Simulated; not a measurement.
# AlGaSbN: elastic constants, part 2 of 2

This session takes AlGaSbN and sets out to read the electric field gradients at the nuclei and get the elastic tensor.

DFT PBEsol, scalar-relativistic, plane waves, PAW. The steps go on from the part before. This is a trial structure built by rule; it need not be a known or stable form of this composition.

## (3) Strained cells: the elastic tensor

input.yaml

```yaml
crystal:
  lattice:
    - [3.5666889653, 0.0, 0.0]
    - [-1.7833444826, 3.0888432513, 0.0]
    - [0.0, 0.0, 6.6921832371]
  atoms:
    - { symbol: Al, position: [0.0, 0.0, 0.9050532515] }
    - { symbol: Ga, position: [0.6666666667, 0.3333333333, 0.5574772455] }
    - { symbol: Sb, position: [0.6666666667, 0.3333333333, 0.1479897564] }
    - { symbol: "N", position: [0.0, 0.0, 0.6258797566] }
basis:
  ecutwfc: 420
kpoints:
  mp_grid: { grid: [12, 12, 8] }
hamiltonian:
  xc: pbesol
scf:
  occupations: { method: fermi_dirac, width: 0.15 }
output:
  forces: true
  stress: true
  eigenvalues: true
elastic:
  mode: relaxed_ion
  amplitude: 0.005
  stencil: two_point
```

The run is started by

```bash
$ dft run input.yaml --threads 2 --pin off --max-ram 6144MiB --backend cpu --events-out ev --progress --plain --runs-dir out
```

Standard output:

```text
Warning: RAYON_NUM_THREADS=2 ignored (pool sized by the plan → 2); use --threads N
band count auto-derived: 24 (N_el = 36.0; filled up to band 18; 22 by the electrons, moments and atoms)
Engine: dft, aarch64-unknown-linux-gnu
Pseudopotentials: kind: paw
Pseudopotential: Al, paw, valence charge 3, recommended cutoff 420 eV (normal), Al.paw
Pseudopotential: Ga, paw, valence charge 13, recommended cutoff 420 eV (normal), Ga.paw
Pseudopotential: Sb, paw, valence charge 15, recommended cutoff 420 eV (normal), Sb.paw
Pseudopotential: N, paw, valence charge 5, recommended cutoff 420 eV (normal), N.paw
Functional definition: PBEsol
  exchange = pbesol_x
  correlation = pbesol_c
Crystal: 4 atoms, lattice volume = 73.727 Å³
Basis set: ecut = 420 eV, 1433 PW (Γ), exchange–correlation on 48×48×90 points (8 copies of the dense FFT grid, shifted against one another)
Bands: 24, of which v1, the nominal top of the filled ones, is band 18 counted from 1 (17 counted from 0)
Symmetry: 6 space group operations
Space group: P3m1 (ITA 156), of the structure as read, at distance tolerance 4.2e-5 Å
k-points: 131 of 1152 (time reversal used)
Non-local potential: Al, projectors of the file, l = 0: 2, l = 1: 2, l = 2: 1
Non-local potential: Ga, projectors of the file, l = 0: 2, l = 1: 2, l = 2: 3, l = 3: 1
Non-local potential: Sb, projectors of the file, l = 0: 2, l = 1: 2, l = 2: 2, l = 3: 2
Non-local potential: N, projectors of the file, l = 0: 2, l = 1: 2, l = 2: 1
PAW form: soft (Blöchl's): semilocal exchange-correlation on the pseudo side does not see the compensation charge
PAW frozen core: Al, regenerated for the run's functional, and the local potential with it (the file was generated under x = pbe(κ = 0.804, μ = 0.2195149727645171), c = pbe(β = 0.06672455060314922))
PAW frozen core: Ga, regenerated for the run's functional, and the local potential with it (the file was generated under x = pbe(κ = 0.804, μ = 0.2195149727645171), c = pbe(β = 0.06672455060314922))
PAW frozen core: Sb, regenerated for the run's functional, and the local potential with it (the file was generated under x = pbe(κ = 0.804, μ = 0.2195149727645171), c = pbe(β = 0.06672455060314922))
PAW frozen core: N, regenerated for the run's functional, and the local potential with it (the file was generated under x = pbe(κ = 0.804, μ = 0.2195149727645171), c = pbe(β = 0.06672455060314922))
PAW one-centre angular grid: Al, 110 points (default); XC on 64 Gauss nodes
PAW one-centre angular grid: Ga, 590 points (default); XC on 64 Gauss nodes
PAW one-centre angular grid: Sb, 590 points (default); XC on 64 Gauss nodes
PAW one-centre angular grid: N, 110 points (default); XC on 64 Gauss nodes
Initial density: superposition of atomic densities (neutral atoms: chi_scale 0, normalization atom), corrected by the library's trained network
Initial wavefunctions: pseudopotential atomic-orbital guess
Functional: x = pbesol(κ = 0.804, μ = 0.12345679012345678), c = pbesol(β = 0.046)
SCF iter   1: F=—  HF=-11054.182670 eV  |F-HF|=—  |Δ(HF+E_count)|=         —  Δρ=7.12e-3  dr2=4.92e-2  ethr=1.77e-3  ⟨swp⟩=6.0  Hψ=15761  notcnv=0
preconditioner: auto → Kerker (q_TF=auto, 2.421 Å⁻¹)  [metal: Δε(μ)=0.025 eV  Ē_g=13.419 eV  σ=0.150 eV  W_gap=0.04  n_scr=22 (ndim 8)  ℏωp=22.1 eV  f_vac=0.000  D(μ)=1.65/eV (n_scr^D=4)]
SCF iter   2: F=—  HF=-11054.172420 eV  |F-HF|=—  |Δ(HF+E_count)|=   1.02e-2  Δρ=2.61e-3  dr2=1.95e-2  ethr=1.37e-4  ⟨swp⟩=1.6  Hψ=4338  notcnv=0
SCF iter   3: F=—  HF=-11054.170372 eV  |F-HF|=—  |Δ(HF+E_count)|=   2.05e-3  Δρ=1.41e-3  dr2=6.76e-3  ethr=5.41e-5  ⟨swp⟩=1.0  Hψ=3144  notcnv=0
SCF iter   4: F=—  HF=-11054.169235 eV  |F-HF|=—  |Δ(HF+E_count)|=   1.14e-3  Δρ=3.78e-4  dr2=3.77e-4  ethr=1.88e-5  ⟨swp⟩=1.5  Hψ=3220  notcnv=0
SCF iter   5: F=—  HF=-11054.169208 eV  |F-HF|=—  |Δ(HF+E_count)|=   2.69e-5  Δρ=1.99e-4  dr2=3.85e-5  ethr=1.05e-6  ⟨swp⟩=2.3  Hψ=4624  notcnv=0
SCF iter   6: F=—  HF=-11054.169114 eV  |F-HF|=—  |Δ(HF+E_count)|=   9.42e-5  Δρ=1.28e-4  dr2=1.17e-5  ethr=1.07e-7  ⟨swp⟩=2.0  Hψ=4696  notcnv=0
SCF iter   7: F=—  HF=-11054.169106 eV  |F-HF|=—  |Δ(HF+E_count)|=   8.01e-6  Δρ=3.49e-5  dr2=1.35e-6  ethr=3.25e-8  ⟨swp⟩=2.0  Hψ=4674  notcnv=0
SCF iter   8: F=—  HF=-11054.169107 eV  |F-HF|=—  |Δ(HF+E_count)|=   8.30e-7  Δρ=1.05e-5  dr2=1.18e-7  ethr=3.74e-9  ⟨swp⟩=2.9  Hψ=5054  notcnv=0
SCF iter   9: F=—  HF=-11054.169107 eV  |F-HF|=—  |Δ(HF+E_count)|=   2.76e-8  Δρ=2.23e-6  dr2=6.27e-9  ethr=3.29e-10  ⟨swp⟩=2.3  Hψ=4645  notcnv=0
SCF iter  10: F=—  HF=-11054.169107 eV  |F-HF|=—  |Δ(HF+E_count)|=  1.09e-10  Δρ=7.34e-7  dr2=7.39e-10  ethr=1.74e-11  ⟨swp⟩=3.0  Hψ=5830  notcnv=0
SCF iter  11: F=—  HF=-11054.169107 eV  |F-HF|=—  |Δ(HF+E_count)|=  5.46e-12  Δρ=4.24e-7  dr2=2.41e-10  ethr=2.05e-12  ⟨swp⟩=3.0  Hψ=5223  notcnv=0
SCF iter  12: F=—  HF=-11054.169107 eV  |F-HF|=—  |Δ(HF+E_count)|=  5.46e-12  Δρ=3.29e-7  dr2=1.07e-10  ethr=6.69e-13 (applied; sched 1.00e-12)  ⟨swp⟩=2.0  Hψ=4327  notcnv=0
SCF iter  13: F=—  HF=-11054.169107 eV  |F-HF|=—  |Δ(HF+E_count)|=  1.46e-11  Δρ=7.12e-8  dr2=9.16e-12  ethr=2.98e-13 (applied; sched 1.00e-12)  ⟨swp⟩=2.0  Hψ=3493  notcnv=0
SCF iter  14: F=—  HF=-11054.169107 eV  |F-HF|=—  |Δ(HF+E_count)|=  3.64e-12  Δρ=2.54e-8  dr2=1.25e-12  ethr=2.54e-14 (applied; sched 1.00e-12)  ⟨swp⟩=2.9  Hψ=4983  notcnv=0
SCF iter  15: F=-11054.169107 eV  HF=-11054.169107 eV  |F-HF|=5.46e-12  |Δ(HF+E_count)|=  3.64e-12  Δρ=7.03e-9  dr2=8.03e-14  ethr=1.00e-12  ⟨swp⟩=3.1  Hψ=11475  notcnv=0
SCF 1 converged in 15 iterations: F = -11054.169107 eV  dr2 = 8.03e-14
[... 2 lines left out ...]
Symmetry: 2 space group operations
k-points: 320 of 1152 (time reversal used)
[... 19 lines left out ...]
SCF 2 converged in 15 iterations: F = -11054.168494 eV  dr2 = 6.23e-14
relax step   1: F+E_penalty+E_count = -11054.16849382 eV  Δ(F+E_penalty+E_count) = +0.000e0 eV  max|allowed force component| = 5.159e-2 eV/Å  Δτ_max = 0.0000 Å  (15 SCF iters, accepted)
[... from here on, the SCF cycles and remarks between the steps are left out, and one step in 2 is shown ...]
relax step   2: F+E_penalty+E_count = -11054.16874231 eV  Δ(F+E_penalty+E_count) = -2.485e-4 eV  max|allowed force component| = 2.059e-2 eV/Å  Δτ_max = 0.0077 Å  (13 SCF iters, accepted)
relax step   4: F+E_penalty+E_count = -11054.16877176 eV  Δ(F+E_penalty+E_count) = -1.354e-6 eV  max|allowed force component| = 2.102e-3 eV/Å  Δτ_max = 0.0005 Å  (10 SCF iters, accepted)
relax step   1: F+E_penalty+E_count = -11054.16848896 eV  Δ(F+E_penalty+E_count) = +0.000e0 eV  max|allowed force component| = 4.931e-2 eV/Å  Δτ_max = 0.0000 Å  (15 SCF iters, accepted)
relax step   3: F+E_penalty+E_count = -11054.16875134 eV  Δ(F+E_penalty+E_count) = -5.617e-7 eV  max|allowed force component| = 3.273e-4 eV/Å  Δτ_max = 0.0004 Å  (10 SCF iters, accepted)
relax step   1: F+E_penalty+E_count = -11054.16800174 eV  Δ(F+E_penalty+E_count) = +0.000e0 eV  max|allowed force component| = 9.941e-2 eV/Å  Δτ_max = 0.0000 Å  (15 SCF iters, accepted)
relax step   3: F+E_penalty+E_count = -11054.16833245 eV  Δ(F+E_penalty+E_count) = -1.242e-4 eV  max|allowed force component| = 1.597e-3 eV/Å  Δτ_max = 0.0023 Å  (12 SCF iters, accepted)
relax step   5: F+E_penalty+E_count = -11054.16833261 eV  Δ(F+E_penalty+E_count) = -1.492e-9 eV  max|allowed force component| = 1.059e-4 eV/Å  Δτ_max = 0.0000 Å  (9 SCF iters, accepted)
relax step   1: F+E_penalty+E_count = -11054.16804395 eV  Δ(F+E_penalty+E_count) = +0.000e0 eV  max|allowed force component| = 9.425e-2 eV/Å  Δτ_max = 0.0000 Å  (16 SCF iters, accepted)
relax step   3: F+E_penalty+E_count = -11054.16836329 eV  Δ(F+E_penalty+E_count) = -1.012e-6 eV  max|allowed force component| = 9.135e-5 eV/Å  Δτ_max = 0.0002 Å  (9 SCF iters, accepted)
relax step   1: F+E_penalty+E_count = -11054.16885267 eV  Δ(F+E_penalty+E_count) = +0.000e0 eV  max|allowed force component| = 2.762e-2 eV/Å  Δτ_max = 0.0000 Å  (12 SCF iters, accepted)
relax step   3: F+E_penalty+E_count = -11054.16898819 eV  Δ(F+E_penalty+E_count) = -1.668e-5 eV  max|allowed force component| = 6.055e-3 eV/Å  Δτ_max = 0.0026 Å  (11 SCF iters, accepted)
relax step   5: F+E_penalty+E_count = -11054.16899225 eV  Δ(F+E_penalty+E_count) = -6.484e-7 eV  max|allowed force component| = 4.928e-5 eV/Å  Δτ_max = 0.0004 Å  (9 SCF iters, accepted)
relax step   2: F+E_penalty+E_count = -11054.16899225 eV  Δ(F+E_penalty+E_count) = -1.415e-4 eV  max|allowed force component| = 8.292e-4 eV/Å  Δτ_max = 0.0099 Å  (11 SCF iters, accepted)
relax step   4: F+E_penalty+E_count = -11054.16899236 eV  Δ(F+E_penalty+E_count) = -2.456e-9 eV  max|allowed force component| = 9.056e-5 eV/Å  Δτ_max = 0.0000 Å  (9 SCF iters, accepted)
relax step   5: F+E_penalty+E_count = -11054.16899236 eV  Δ(F+E_penalty+E_count) = -4.402e-10 eV  max|allowed force component| = 2.425e-5 eV/Å  Δτ_max = 0.0000 Å  (10 SCF iters, accepted)
[... 11 lines left out ...]
SCF 36 converged in 10 iterations: F = -11054.168992 eV  dr2 = 2.27e-14
SCF converged after 15 iterations
Free energy (F): -11054.169107 eV
Harris-Foulkes:  -11054.169107 eV  (|F-HF|=5.46e-12)
Internal energy: -11054.051484 eV  (E = F + TS)
E sigma→0 (E₀):  -11054.110295 eV
Entropy (-TS):   -0.117623 eV (-29.406 meV/atom)
Fermi energy:    9.356042 eV
--- Per-component energies (eV) ---
  E_band       = -212.342547
  E_kinetic    = 475.001167
  E_local      = -4019.489046  (includes V_loc(G=0)·N_el)
  E_nonlocal   = 849.578290
  E_hartree    = 1837.520744
  E_xc         = -303.942485
  E_vxc        = -258.699795  (∫ρ·V_xc dr)
  E_paw        = -7029.440396  (= ΣΔE_a)
  E_vpaw       = -933.774573  (= ΣTr[D̂ρ^β])
  E_aug_tail   = -0.000080  (compensation charges beyond the density's cutoff)
  E_ewald      = -2864.521751
  E_core_change = 1.242073  (= ΣΔE_core)
  E_smearing   = -0.117623  (= −TS)
  E_closure    = 0.000000  (closes the sum)
  Σ components = -11054.169107   (vs F -11054.169107, Δ=0.00e0)
--- Forces (eV/Å), atoms counted from 1 ---
  atom   1  Al     0.00000000    -0.00000000    -0.00002356
  atom   2  Ga    -0.00000000     0.00000000    -0.00000592
  atom   3  Sb    -0.00000000     0.00000000     0.00000683
  atom   4  N     -0.00000000     0.00000000     0.00000470
  max |Σ_I F_I| component: 1.79e-5 eV/Å
--- Stress (GPa, compression-positive) ---
       -0.002294      -0.000000       0.000000
       -0.000000      -0.002294       0.000000
        0.000000       0.000000       0.002351
  P = ⅓ Tr σ = -0.0007 GPa (-0.007 kbar)
--- Band table (eV; the first three rows and the last of 131) ---
  k-point 0: bands = ["-19.6283", "-19.6209", "-19.6209", "-19.5949", "-19.5949", "-7.1578", "-6.3418", "-6.3418", "-6.2669", "-6.2669", "-6.0356", "-2.5506", "1.5062", "6.0536", "6.0536", "6.3667", "6.8679", "11.2012", "11.2012", "12.7212", "14.3191", "14.3978", "14.3978", "15.3782"]
  k-point 1: bands = ["-19.6282", "-19.6209", "-19.6209", "-19.5949", "-19.5949", "-7.1570", "-6.3418", "-6.3418", "-6.2669", "-6.2669", "-6.0301", "-2.5953", "1.6506", "5.8152", "6.0546", "6.0546", "7.3617", "11.1999", "11.1999", "12.3198", "14.4165", "14.4165", "14.6786", "15.5322"]
  k-point 2: bands = ["-19.6282", "-19.6209", "-19.6209", "-19.5949", "-19.5949", "-7.1551", "-6.3418", "-6.3418", "-6.2670", "-6.2670", "-6.0165", "-2.6977", "2.0489", "5.0406", "6.0573", "6.0573", "7.9653", "11.1968", "11.1968", "11.6497", "14.4789", "14.4789", "15.0885", "15.4897"]
  k-point 130: bands = ["-19.6278", "-19.6241", "-19.6034", "-19.5816", "-19.5808", "-7.0284", "-6.3522", "-6.3242", "-6.2895", "-6.2285", "-4.8736", "0.2221", "1.4392", "3.3754", "3.4299", "5.1040", "5.5959", "7.1016", "10.2652", "10.6705", "11.0866", "12.9960", "13.4386", "16.6729"]
--- Elastic constants: 3 strain directions × 2 members + reference (group order 6) ---
  dense FFT box of the reference and of every strained cell: 24×24×45
  strains applied: 11, 33, 23; error gains: componentwise 1.00 (the most a stress slope's error grows in a printed constant), spectral 1.41 (1 for all six strains in a standard setting)
  C = ∂σ_k/∂η_j (tension-positive GPa; Voigt order 11 22 33 23 13 12):
        57.775     47.820     72.250     -5.999     -0.000      0.000
        47.820     57.775     72.250      5.999      0.000     -0.000
        72.290     72.290    128.413     -0.000      0.000      0.000
        -6.005      6.005     -0.000     16.104     -0.000      0.000
        -0.000      0.000      0.000     -0.000     16.104     -6.005
        -0.000      0.000     -0.000      0.000     -5.999      4.977
  reference stress σ⁰ (GPa):      0.002      0.002     -0.002     -0.000     -0.000      0.000
  C* (energy form; C + prestress term) asymmetry max|C*_kj − C*_jk| = 3.574e-2 GPa — a small one proves nothing (zero by symmetry where the batch's group is 432, −43m or m−3m); a large one is finite-difference/SCF noise where every solve meets its electron count
  moduli (Voigt/Reuss/Hill, GPa): K = 69.85/42.46/56.15   G = 10.88/4.59/7.73   E = 22.18   ν = 0.434
  mechanically stable: yes (min eigenvalue of sym C = 2.36 GPa)
  strain η (Voigt 11):  stress-route row diagonal C_11 = 57.77 GPa, energy-path curvature d²(F+E_count+ΔE)/dδ²/Ω₀ = 57.79 GPa
         δ    σ_11 (GPa)             F (eV)   n_scf  n_hpsi   n_pw
    -5.000e-3      -0.2809      -11054.1687720      10  144060   1460   relax 5 steps, max|allowed force component| 3.73e-5 eV/Å
     5.000e-3       0.2969      -11054.1687514      10  143656   1478   relax 4 steps, max|allowed force component| 2.88e-5 eV/Å
  strain η (Voigt 33):  stress-route row diagonal C_33 = 128.41 GPa, energy-path curvature d²(F+E_count+ΔE)/dδ²/Ω₀ = 128.40 GPa
         δ    σ_33 (GPa)             F (eV)   n_scf  n_hpsi   n_pw
    -5.000e-3      -0.6645      -11054.1683326      10   59001   1458   relax 6 steps, max|allowed force component| 9.05e-8 eV/Å
     5.000e-3       0.6197      -11054.1683633      10   58947   1469   relax 4 steps, max|allowed force component| 1.10e-6 eV/Å
  strain η (Voigt 23):  stress-route row diagonal C_44 = 16.10 GPa, energy-path curvature d²(F+E_count+ΔE)/dδ²/Ω₀ = 16.13 GPa
         δ    σ_23 (GPa)             F (eV)   n_scf  n_hpsi   n_pw
    -5.000e-3      -0.0806      -11054.1689922      10  143876   1461   relax 5 steps, max|allowed force component| 4.93e-5 eV/Å
     5.000e-3       0.0805      -11054.1689924      10  143835   1461   relax 5 steps, max|allowed force component| 2.42e-5 eV/Å
```

Run time: 16 min. Hardware: 2 threads of Arm Neoverse V1, shared host; peak memory 0.88 GiB.

## (4) Outcome

The summary covers parts 1 to 2.

| quantity | value |
| --- | --- |
| largest V_zz, in size | 5.05 ×10²¹ V/m² at Ga |
| C11, C12, C44 (relaxed-ion) | 58, 48, 16 GPa |
| C33, C13, C66 (relaxed-ion) | 128, 72, 5 GPa |

What this shows: Ga2 feels the strongest gradient, 5.05 ×10²¹ V/m². η is zero at all sites: each lies on an axis of threefold or higher symmetry, or has no gradient. Spin-orbit coupling is left out, which matters for gradients at heavy nuclei. Stability against strain is too close to call: the least eigenvalue, 2.4 GPa, is small, and the k mesh of this metal was not tested. The runs treat Sb without spin-orbit coupling. In a metal such response values depend on mesh and smearing, which were not converged here.
